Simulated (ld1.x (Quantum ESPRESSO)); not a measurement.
# Tungsten: generating and testing a TM potential

Task: generate the file, and judge it by its errors in other configurations, its logarithmic derivatives, its ghosts and its cutoff.

The numbers are computed with ld1.x (Quantum ESPRESSO) 7.5 (PBEsol, fully relativistic, spin-unpolarised reference atom).

### Step 1. The atom and the settings

Typed settings, in words:

```json
{
  "element": "tungsten (W, Z = 74)",
  "type": "norm-conserving Troullier–Martins (Kleinman–Bylander form)",
  "frozen core": "[Kr] 4d10 4f14 5s2",
  "valence charge": "12",
  "reference configuration": "5p6 5d4 6s1.75 6p0.25",
  "partial waves": "5p (bound): rc 2.10 bohr; 5d (bound): rc 2.45 bohr; 6s (bound): rc 2.35 bohr",
  "occupied shells without a wave": "6p",
  "local potential": "the s channel",
  "core correction": "Bessel-smoothed model core, default radius (core density twice the valence density)"
}
```

An earlier all-electron run gives the scale for the radii.

All-electron outer shells of the reference configuration (PBEsol, scalar-relativistic, ld1.x):

| shell | level (eV) | outermost node (bohr) | outermost maximum (bohr) |
| --- | --- | --- | --- |
| 5s | -79.53 | 0.53 | 0.96 |
| 5p | -43.64 | 0.57 | 1.09 |
| 4f | -33.66 | – | 0.43 |
| 6s | -6.03 | 1.28 | 2.64 |
| 5d | -4.89 | 0.63 | 1.49 |
| 6p | -1.55 | 1.54 | 3.70 |

### Step 2. Generation

File W.in:

```
 &input
   title='W', zed=74., rel=2, dft='PBESOL', iswitch=3,
   config='[Xe] 4f14 5d4 6s1.75 6p0.25', rel_dist='average',
   nld=5, rlderiv=2.65, eminld=-5.0, emaxld=5.0, deld=0.02
 /
 &inputp
   pseudotype=2, tm=.true., lloc=0,
   nlcc=.true., new_core_ps=.true.,
   file_pseudopw='W.UPF', file_wfcaegen='ae.wfc', file_wfcncgen='nc.wfc', file_beta='beta', file_chi='chi'
 /
3
5P  2  1   6.00   0.00  2.10  2.10  0.0
5D  3  2   4.00   0.00  2.45  2.45  0.0
6S  1  0   1.75   0.00  2.35  2.35  0.0
 &test
   configts(1)='5p6 5d4 6s1.75 6p0.25'
 /
```

On the command line:

```console
$ ld1.x < W.in > W.out
```

The output, W.out (without the banner and most projector matrices):

```text
     Program LD1 v.7.5
     --------------------------- All-electron run ----------------------------

     W
     dirac relativistic calculation

     atomic number is 74.00
     dft =PBESOL   lsd =0 sic =0 latt =0  beta=0.20 tr2=1.0E-14
     Exchange-correlation= PBESOL
                           (   1   4  10   8   0   0   0)
     mesh =1273 r(mesh) =  99.08072 a.u. xmin = -7.00 dx = 0.01250
     1 Ry =  13.60569312 eV, c = 137.03599908

     n l j   nl                  e(Ry)          e(Ha)          e(eV)
     Spin orbit split results
     1 0 0.5 1S 1( 2.00)     -5098.9480     -2549.4740    -69374.7213
     2 0 0.5 2S 1( 2.00)      -879.5033      -439.7517    -11966.2525
     2 1 0.5 2P 1( 2.00)      -841.0450      -420.5225    -11443.0003
     2 1 1.5 2P 1( 4.00)      -741.6666      -370.8333    -10090.8876
     3 0 0.5 3S 1( 2.00)      -202.5473      -101.2737     -2755.7969
     3 1 0.5 3P 1( 2.00)      -185.4283       -92.7141     -2522.8805
     3 1 1.5 3P 1( 4.00)      -163.9416       -81.9708     -2230.5394
     4 0 0.5 4S 1( 2.00)       -41.7832       -20.8916      -568.4894
     4 1 0.5 4P 1( 2.00)       -34.6883       -17.3441      -471.9579
     4 1 1.5 4P 1( 4.00)       -29.7022       -14.8511      -404.1191
     3 2 1.5 3D 1( 4.00)      -135.1244       -67.5622     -1838.4606
     3 2 2.5 3D 1( 6.00)      -130.4508       -65.2254     -1774.8730
     5 0 0.5 5S 1( 2.00)        -5.8313        -2.9156       -79.3382
     5 1 0.5 5P 1( 2.00)        -3.7293        -1.8646       -50.7396
     5 1 1.5 5P 1( 4.00)        -3.0048        -1.5024       -40.8819
     4 2 1.5 4D 1( 4.00)       -18.0531        -9.0266      -245.6256
     4 2 2.5 4D 1( 6.00)       -17.1346        -8.5673      -233.1275
     4 3 2.5 4F 1( 6.00)        -2.5582        -1.2791       -34.8055
     4 3 3.5 4F 1( 8.00)        -2.3936        -1.1968       -32.5670
     5 2 1.5 5D 1( 1.60)        -0.3922        -0.1961        -5.3361
     5 2 2.5 5D 1( 2.40)        -0.3380        -0.1690        -4.5984
     6 0 0.5 6S 1( 1.75)        -0.4432        -0.2216        -6.0295
     6 1 0.5 6P 1( 0.08)        -0.1419        -0.0709        -1.9304
     6 1 1.5 6P 1( 0.17)        -0.1042        -0.0521        -1.4178
     Averaged results
     1 0     1S 1( 2.00)     -5098.9480     -2549.4740    -69374.7213
     2 0     2S 1( 2.00)      -879.5033      -439.7517    -11966.2525
     2 1     2P 1( 6.00)      -774.7927      -387.3964    -10541.5918
     3 0     3S 1( 2.00)      -202.5473      -101.2737     -2755.7969
     3 1     3P 1( 6.00)      -171.1038       -85.5519     -2327.9864
     4 0     4S 1( 2.00)       -41.7832       -20.8916      -568.4894
     4 1     4P 1( 6.00)       -31.3642       -15.6821      -426.7320
     3 2     3D 1(10.00)      -132.3202       -66.1601     -1800.3080
     5 0     5S 1( 2.00)        -5.8313        -2.9156       -79.3382
     5 1     5P 1( 6.00)        -3.2463        -1.6231       -44.1678
     4 2     4D 1(10.00)       -17.5020        -8.7510      -238.1267
     4 3     4F 1(14.00)        -2.4641        -1.2321       -33.5264
     5 2     5D 1( 4.00)        -0.3597        -0.1798        -4.8935
     6 0     6S 1( 1.75)        -0.4432        -0.2216        -6.0295
     6 1     6P 1( 0.25)        -0.1168        -0.0584        -1.5886

     final scf error:  6.2E-15 reached in  28 iterations

     Etot =  -32322.144581 Ry,  -16161.072290 Ha, -439765.180241 eV

     Ekin =   36422.057401 Ry,   18211.028701 Ha,  495547.335913 eV
     Encl =  -80753.665197 Ry,  -40376.832598 Ha,-1098709.587225 eV
     Eh   =   12649.960353 Ry,    6324.980176 Ha,  172111.478581 eV
     Exc  =    -640.497138 Ry,    -320.248569 Ha,   -8714.407509 eV

     normalization and overlap integrals

     s(1S/1S) =  1.000000  <r> =   0.0183  <r2> =    0.0005  r(max) =   0.0115
     s(2S/2S) =  1.000000  <r> =   0.0770  <r2> =    0.0071  r(max) =   0.0661
     s(2P/2P) =  1.000000  <r> =   0.0637  <r2> =    0.0050  r(max) =   0.0496
     s(2P/2P) =  1.000000  <r> =   0.0716  <r2> =    0.0062  r(max) =   0.0555
     s(3S/3S) =  1.000000  <r> =   0.2006  <r2> =    0.0462  r(max) =   0.1865
     s(3P/3P) =  1.000000  <r> =   0.1906  <r2> =    0.0423  r(max) =   0.1731
     s(3P/3P) =  1.000000  <r> =   0.2054  <r2> =    0.0489  r(max) =   0.1865
     s(4S/4S) =  1.000000  <r> =   0.4495  <r2> =    0.2284  r(max) =   0.4204
     s(4P/4P) =  1.000000  <r> =   0.4547  <r2> =    0.2356  r(max) =   0.4204
     s(4P/4P) =  1.000000  <r> =   0.4880  <r2> =    0.2711  r(max) =   0.4531
     s(3D/3D) =  1.000000  <r> =   0.1797  <r2> =    0.0379  r(max) =   0.1471
     s(3D/3D) =  1.000000  <r> =   0.1842  <r2> =    0.0397  r(max) =   0.1508
     s(5S/5S) =  1.000000  <r> =   1.0677  <r2> =    1.2818  r(max) =   0.9593
     s(5P/5P) =  1.000000  <r> =   1.1770  <r2> =    1.5713  r(max) =   1.0340
     s(5P/5P) =  1.000000  <r> =   1.2821  <r2> =    1.8669  r(max) =   1.1145
     s(4D/4D) =  1.000000  <r> =   0.5049  <r2> =    0.2957  r(max) =   0.4475
     s(4D/4D) =  1.000000  <r> =   0.5163  <r2> =    0.3091  r(max) =   0.4588
     s(4F/4F) =  1.000000  <r> =   0.6030  <r2> =    0.4568  r(max) =   0.4257
     s(4F/4F) =  1.000000  <r> =   0.6127  <r2> =    0.4725  r(max) =   0.4310
     s(5D/5D) =  1.000000  <r> =   2.0041  <r2> =    4.8941  r(max) =   1.4673
     s(5D/5D) =  1.000000  <r> =   2.0995  <r2> =    5.3993  r(max) =   1.5234
     s(6S/6S) =  1.000000  <r> =   3.1466  <r2> =   11.3001  r(max) =   2.6404
     s(6P/6P) =  1.000000  <r> =   4.3528  <r2> =   22.2655  r(max) =   3.4330
     s(6P/6P) =  1.000000  <r> =   4.9137  <r2> =   28.5164  r(max) =   3.7941

     ------------------------ End of All-electron run ------------------------

     --------------------- Generating NC pseudopotential ---------------------

      Generating local pot.: lloc=0, matching radius rcloc =   2.3500

      Computing core charge for nlcc:

       r > 0.92 : true rho core
      Core charge pseudized with two Bessel functions
      Integrated core pseudo-charge :  24.30

     Fully relativistic calculation: |psi|^2

     Wfc 5P LC norm =  0.99964897 SC norm =  0.00035100 missing  0.00000003

     Wfc 5P LC norm =  0.99970108 SC norm =  0.00029876 missing  0.00000016

     Wfc 5D LC norm =  0.99987159 SC norm =  0.00012839 missing  0.00000003

     Wfc 5D LC norm =  0.99988219 SC norm =  0.00011424 missing  0.00000357

      Wfc   5P  rcut= 2.108  Using Troullier-Martins method

      Wfc   5P  rcut= 2.108  Using Troullier-Martins method

      Wfc   5D  rcut= 2.450  Using Troullier-Martins method

      Wfc   5D  rcut= 2.450  Using Troullier-Martins method

     ------------------- End of pseudopotential generation -------------------

     [... the all-electron block is printed once more ...]


     Computing logarithmic derivative in   2.65702
     Computing logarithmic derivative in   2.65702
     Computing the partial wave expansion
       no projector for channel:   0
     R is outside the sphere for l=    1 j= 0.50
     R is outside the sphere for l=    1 j= 1.50
     R is outside the sphere for l=    2 j= 1.50
     R is outside the sphere for l=    2 j= 2.50

     ---------------------- Testing the pseudopotential ----------------------

     W
     dirac relativistic calculation

     atomic number is 74.00   valence charge is 12.00
     dft =PBESOL   lsd =0 sic =0 latt =0  beta=0.20 tr2=1.0E-14
     mesh =1273 r(mesh) =  99.08072 xmin = -7.00 dx = 0.01250

     n l  j  nl             e AE (Ry)       e PS (Ry)    De AE-PS (Ry)
     2 1 0.5 5P   1( 2.00)       -3.72929       -3.72929       -0.00000
     2 1 1.5 5P   1( 4.00)       -3.00477       -3.00477        0.00000
     3 2 1.5 5D   1( 1.60)       -0.39220       -0.39220       -0.00000
     3 2 2.5 5D   1( 2.40)       -0.33798       -0.33798        0.00000
     1 0 0.5 6S   1( 1.75)       -0.44316       -0.44316        0.00000
     3 1 0.5 6P   1( 0.08)       -0.14188       -0.09538       -0.04650  !
     3 1 1.5 6P   1( 0.17)       -0.10421       -0.07866       -0.02554  !

     eps = 4.3E-15  iter = 18

     Etot =  -32322.144581 Ry,  -16161.072290 Ha, -439765.180241 eV
     Etotps =  -166.032829 Ry,     -83.016415 Ha,   -2258.991721 eV

     Ekin =      35.275802 Ry,      17.637901 Ha,     479.951739 eV
     Encl =    -124.761126 Ry,     -62.380563 Ha,   -1697.461588 eV
     Ehrt =      73.241858 Ry,      36.620929 Ha,     996.506242 eV
     Ecxc =     -89.621974 Ry,     -44.810987 Ha,   -1219.369081 eV
     (Ecc =     -73.124303 Ry,     -36.562151 Ha,    -994.906825 eV)
     Epseu=     -60.167389 Ry,     -30.083695 Ha,    -818.619033 eV

     ---------------------- End of pseudopotential test ----------------------
```

It took 2.9 s on 1 thread, shared host. (Generation and the later configuration tests together.)

[end of part 1 of 2]
